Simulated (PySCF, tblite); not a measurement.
# C₃HN₃O: vibronic structure

What do calculations give for the vibronic structure of C₃HN₃O (`N#Cc1nnco1`)?

Programs: tblite 0.8.0 and PySCF 2.14.0, with routines of our own; each step states its level. All values are computed. Atoms count from 0.

### 1 The starting structure

8 atoms, charge 0, multiplicity 1; geometry from: force field or distance geometry start.

### 2 Relaxing the molecule with GFN2-xTB

Job settings and geometry (Å):

```
{"job": {"kind": "relax", "xc": "GFN2-xTB", "basis": "xTB"}, "charge": 0, "multiplicity": 1}
N      3.090200    -0.367500     0.328700
C      1.944100    -0.118700     0.219000
C      0.571200     0.147600     0.106000
N     -0.057200     1.317800     0.171200
N     -1.399800     1.038200    -0.003800
C     -1.493000    -0.258300    -0.191200
O     -0.285700    -0.895300    -0.134900
H     -2.360600    -0.854400    -0.364000
```

On the command line:

```console
$ OMP_NUM_THREADS=1 python excited_run.py task.json out
```

One launch serves the whole session: the jobs run in the order shown.

Log:

```text
step      E/eV     max force
  0    -535.58749    3.909
  1    -535.26413   14.252
  2    -535.74612    1.797
  3    -535.76447    0.948
  4    -535.77601    0.196
  5    -535.77841    0.208
  6    -535.78085    0.159
  7    -535.78159    0.101
  8    -535.78197    0.069
  9    -535.78250    0.142
 10    -535.78328    0.177
 11    -535.78398    0.128
 12    -535.78448    0.064
 13    -535.78487    0.078
 14    -535.78528    0.110
 15    -535.78569    0.086
 16    -535.78597    0.050
 17    -535.78610    0.033
 18    -535.78615    0.020
 19    -535.78616    0.011
 20    -535.78616    0.003
```

Step by step: (the energy doesn't fall at every step)

```
step  energy from step 0 (eV)  largest force (eV/Å)
   0                   0.0000                3.9086
   1                   0.3234               14.2521
   2                  -0.1586                1.7975
   3                  -0.1770                0.9481
   4                  -0.1885                0.1965
   5                  -0.1909                0.2078
   6                  -0.1934                0.1588
   7                  -0.1941                0.1014
   8                  -0.1945                0.0690
   9                  -0.1950                0.1417
  10                  -0.1958                0.1766
  11                  -0.1965                0.1277
  12                  -0.1970                0.0640
  13                  -0.1974                0.0782
  14                  -0.1978                0.1096
  15                  -0.1982                0.0865
  16                  -0.1985                0.0496
  17                  -0.1986                0.0328
  18                  -0.1987                0.0200
  19                  -0.1987                0.0112
  20                  -0.1987                0.0033
```

Distances of close pairs at the start and the end, largest changes first:

```
 bond  before (Å)  after (Å)  change (Å)
N3–N4       1.383      1.334      -0.049
N0–C1       1.178      1.144      -0.034
C5–O6       1.366      1.336      -0.030
C2–N3       1.330      1.302      -0.027
N4–C5       1.313      1.293      -0.021
C2–O6       1.371      1.354      -0.017
C1–C2       1.403      1.410      +0.007
C5–H7       1.067      1.070      +0.003
```

The end geometry stands in the next job.

### 3 Vibrational analysis with GFN2-xTB

Job settings and geometry (Å):

```
{"job": {"kind": "ir", "xc": "GFN2-xTB", "basis": "xTB"}, "charge": 0, "multiplicity": 1}
N      3.071377    -0.299950     0.330661
C      1.947360    -0.117337     0.224730
C      0.562002     0.111580     0.094967
N     -0.051328     1.257911     0.172051
N     -1.350533     1.015761    -0.008435
C     -1.478169    -0.257945    -0.187176
O     -0.307404    -0.900289    -0.135402
H     -2.384247    -0.800319    -0.360481
```

Log:

```text
mode    cm-1     km/mol
  1     159.0      5.85
  2     162.8      8.63
  3     469.3     12.55
  4     527.4      8.68
  5     590.0      3.01
  6     657.5     12.64
  7     710.5      6.88
  8     825.5      1.32
  9     956.7      9.22
 10     976.2     22.62
 11    1070.9     15.59
 12    1121.2      5.09
 13    1184.4     22.24
 14    1254.8    116.57
 15    1463.5     59.80
 16    1496.0      8.58
 17    2387.7    116.47
 18    3202.1      1.62
```

The strongest bands and the atoms that carry them (share of the mass-weighted mode):

```
cm⁻¹  km/mol                               atoms
 469    12.6                    C1 61 %, O6 11 %
 658    12.6  N4 32 %, C5 22 %, H7 17 %, O6 15 %
 976    22.6  O6 50 %, C5 16 %, N4 11 %, H7 11 %
1071    15.6           H7 46 %, O6 33 %, C5 16 %
1184    22.2  N4 30 %, N3 27 %, C2 14 %, H7 12 %
1255   116.6           C2 49 %, N3 14 %, C5 13 %
1464    59.8                    C5 47 %, N4 37 %
2388   116.5                    C1 60 %, N0 39 %
```

### 4 Vibronic structure: TDDFT CAM-B3LYP/def2-SVP

The job, as its differences from that of step 3:

```diff
@@ -1,2 +1,2 @@
-{"job": {"kind": "ir", "xc": "GFN2-xTB", "basis": "xTB"}, "charge": 0, "multiplicity": 1}
+{"job": {"kind": "vib", "xc": "CAM-B3LYP", "basis": "def2-SVP", "tda": false}, "charge": 0, "multiplicity": 1}
 N      3.071377    -0.299950     0.330661
```

With the program's defaults for keys left out, this is: TDDFT CAM-B3LYP/def2-SVP vertical-gradient vibronic structure (displaced harmonic oscillators, Condon), gas phase.

Log:

```text
final grid: 38552 points
cycle   1  E = -353.7681049520  dE =  1.729e+00  |g| = 7.563e-01  |ddm| = 3.982e+00
cycle   2  E = -353.6175636111  dE =  1.505e-01  |g| = 1.166e+00  |ddm| = 2.551e+00
cycle   3  E = -353.8979162538  dE = -2.804e-01  |g| = 1.586e-01  |ddm| = 1.220e+00
cycle   4  E = -353.9020524823  dE = -4.136e-03  |g| = 7.128e-02  |ddm| = 2.254e-01
cycle   5  E = -353.9030710479  dE = -1.019e-03  |g| = 1.526e-02  |ddm| = 6.782e-02
cycle   6  E = -353.9031187427  dE = -4.769e-05  |g| = 2.993e-03  |ddm| = 2.060e-02
cycle   7  E = -353.9031217162  dE = -2.974e-06  |g| = 1.106e-03  |ddm| = 5.802e-03
cycle   8  E = -353.9031220359  dE = -3.197e-07  |g| = 6.040e-04  |ddm| = 2.145e-03
cycle   9  E = -353.9031221241  dE = -8.812e-08  |g| = 2.055e-04  |ddm| = 7.832e-04
cycle  10  E = -353.9031221357  dE = -1.168e-08  |g| = 8.969e-05  |ddm| = 3.348e-04
cycle  11  E = -353.9031221382  dE = -2.477e-09  |g| = 2.040e-05  |ddm| = 1.280e-04
cycle  12  E = -353.9031221385  dE = -2.683e-10  |g| = 7.290e-06  |ddm| = 5.116e-05
converged SCF energy = -353.9031221385

Singlet excitations (eV, f): 5.022 (0.0012)  6.125 (0.2951)  6.502 (0.0119)  6.743 (0.0037)  6.939 (0.0001)  7.216 (0.0008)

State S1  5.0220 eV  f = 0.00123  H->L 0.97
  relaxed dipole 5.544 D, largest gradient of the excitation energy 0.1620 Eh/bohr
  mode    cm-1        S   lambda/meV  Raman
   12   1121.2    2.8041     389.8   1.000
   13   1184.4    1.8957     278.4   0.754
   14   1254.8    1.3331     207.4   0.595
   16   1496.0    0.9068     168.2   0.576
    9    956.7    0.2265      26.9   0.059
   17   2387.7    0.0869      25.7   0.141
    5    590.0    0.2386      17.5   0.024
   11   1070.9    0.1109      14.7   0.036
   15   1463.5    0.0584      10.6   0.036
    2    162.8    0.3836       7.7   0.003
    4    527.4    0.0812       5.3   0.006
  reorganisation energy 1.1538 eV, total S 8.134, 0-0 3.8681 eV
  absorption maximum 4.913 eV, width 0.888 eV

State S2  6.1249 eV  f = 0.29505  H-1->L 0.93
  relaxed dipole 4.302 D, largest gradient of the excitation energy 0.1172 Eh/bohr
  mode    cm-1        S   lambda/meV  Raman
   16   1496.0    0.8423     156.2   0.887
   13   1184.4    0.9961     146.3   0.658
   15   1463.5    0.6219     112.8   0.627
   17   2387.7    0.3727     110.3   1.000
   12   1121.2    0.4316      60.0   0.255
   10    976.2    0.3979      48.2   0.178
   14   1254.8    0.2113      32.9   0.157
    9    956.7    0.1865      22.1   0.080
   11   1070.9    0.0538       7.1   0.029
    2    162.8    0.1477       3.0   0.002
    5    590.0    0.0351       2.6   0.006
  reorganisation energy 0.7016 eV, total S 4.297, 0-0 5.4232 eV
  absorption maximum 6.047 eV, width 0.716 eV

State S3  6.5019 eV  f = 0.01185  H->L+2 0.50, H-2->L 0.45
  relaxed dipole 3.397 D, largest gradient of the excitation energy 0.0592 Eh/bohr
  mode    cm-1        S   lambda/meV  Raman
   15   1463.5    0.5423      98.4   1.000
   14   1254.8    0.2096      32.6   0.284
   13   1184.4    0.1575      23.1   0.190
   17   2387.7    0.0696      20.6   0.342
   10    976.2    0.1427      17.3   0.117
   11   1070.9    0.0786      10.4   0.078
   16   1496.0    0.0550      10.2   0.106
    9    956.7    0.0636       7.5   0.050
    5    590.0    0.0959       7.0   0.029
    2    162.8    0.1762       3.6   0.004
   18   3202.1    0.0090       3.6   0.079
    4    527.4    0.0246       1.6   0.006
  reorganisation energy 0.2361 eV, total S 1.626, 0-0 6.2658 eV
  absorption maximum 6.268 eV, width 0.222 eV

State T1  4.0200 eV  f = 0.00000  H-1->L 0.93
  relaxed dipole 3.982 D, largest gradient of the excitation energy 0.1207 Eh/bohr
  mode    cm-1        S   lambda/meV  Raman
   16   1496.0    1.7508     324.7   1.000
   13   1184.4    1.6152     237.2   0.578
   15   1463.5    0.7263     131.8   0.397
   12   1121.2    0.5989      83.2   0.192
   17   2387.7    0.2681      79.4   0.390
   10    976.2    0.3841      46.5   0.093
   14   1254.8    0.1788      27.8   0.072
    2    162.8    0.4069       8.2   0.003
    9    956.7    0.0273       3.2   0.006
    5    590.0    0.0156       1.1   0.001
  reorganisation energy 0.9436 eV, total S 5.974, 0-0 3.0764 eV
  absorption maximum 3.892 eV, width 0.903 eV
```

Run time: 11 s. Hardware: 1 thread of Intel Xeon 6975P-C, shared host; peak memory 0.55 GiB.

### 5 Vibronic structure: M06-2X/6-31G**

The job, as its differences from that of step 4:

```diff
@@ -1,2 +1,2 @@
-{"job": {"kind": "vib", "xc": "CAM-B3LYP", "basis": "def2-SVP", "tda": false}, "charge": 0, "multiplicity": 1}
+{"job": {"kind": "vib", "xc": "M06-2X", "basis": "6-31G**", "tda": false, "nbright": 1, "scf": {"max_cycle": 84}, "maxiter": 30}, "charge": 0, "multiplicity": 1}
 N      3.071377    -0.299950     0.330661
```

With the program's defaults for keys left out, this is: M06-2X/6-31G**.

Log:

```text
NotImplementedError: meta-GGA kernel
```

Wall time 2.1 s (1 thread of Intel Xeon 6975P-C, shared host); peak memory 0.52 GiB.

Why it failed: This response code has no terms for the kinetic-energy density, so it refuses meta-GGA functionals here. Cure: take a GGA or a hybrid, or another code.

### 6 Outcome

| quantity | value |
| --- | --- |
| strongest single infrared mode (GFN2-xTB) | 1255 cm⁻¹, 117 km/mol |
| zero-point energy (GFN2-xTB) | 27.5 kcal/mol |
| S1: vertical, reorganisation, 0-0, total S (step 4, TDDFT CAM-B3LYP/def2-SVP, modes from GFN2-xTB) | 5.02, 1.15, 3.87 eV; 8.1 |
| S2: vertical, reorganisation, 0-0, total S (step 4, TDDFT CAM-B3LYP/def2-SVP, modes from GFN2-xTB) | 6.12, 0.70, 5.42 eV; 4.3 |
| S3: vertical, reorganisation, 0-0, total S (step 4, TDDFT CAM-B3LYP/def2-SVP, modes from GFN2-xTB) | 6.50, 0.24, 6.27 eV; 1.6 |
| runs | 1 failed, 0 ended on unsound input |

In words: All 18 modes are real, so the xTB geometry is a minimum. The strongest single mode, at 1255 cm⁻¹, has its largest shares on C2, N3 and C5 (the list is cut at 3 atoms). GFN2-xTB is a fitted tight-binding method: band positions and strengths are rough. Its intensities can rank the bands wrongly. The vibronic model keeps the ground-state modes (from xTB) and shifts them along the gradient alone, so it can miss much of the relaxation that a full optimisation finds.
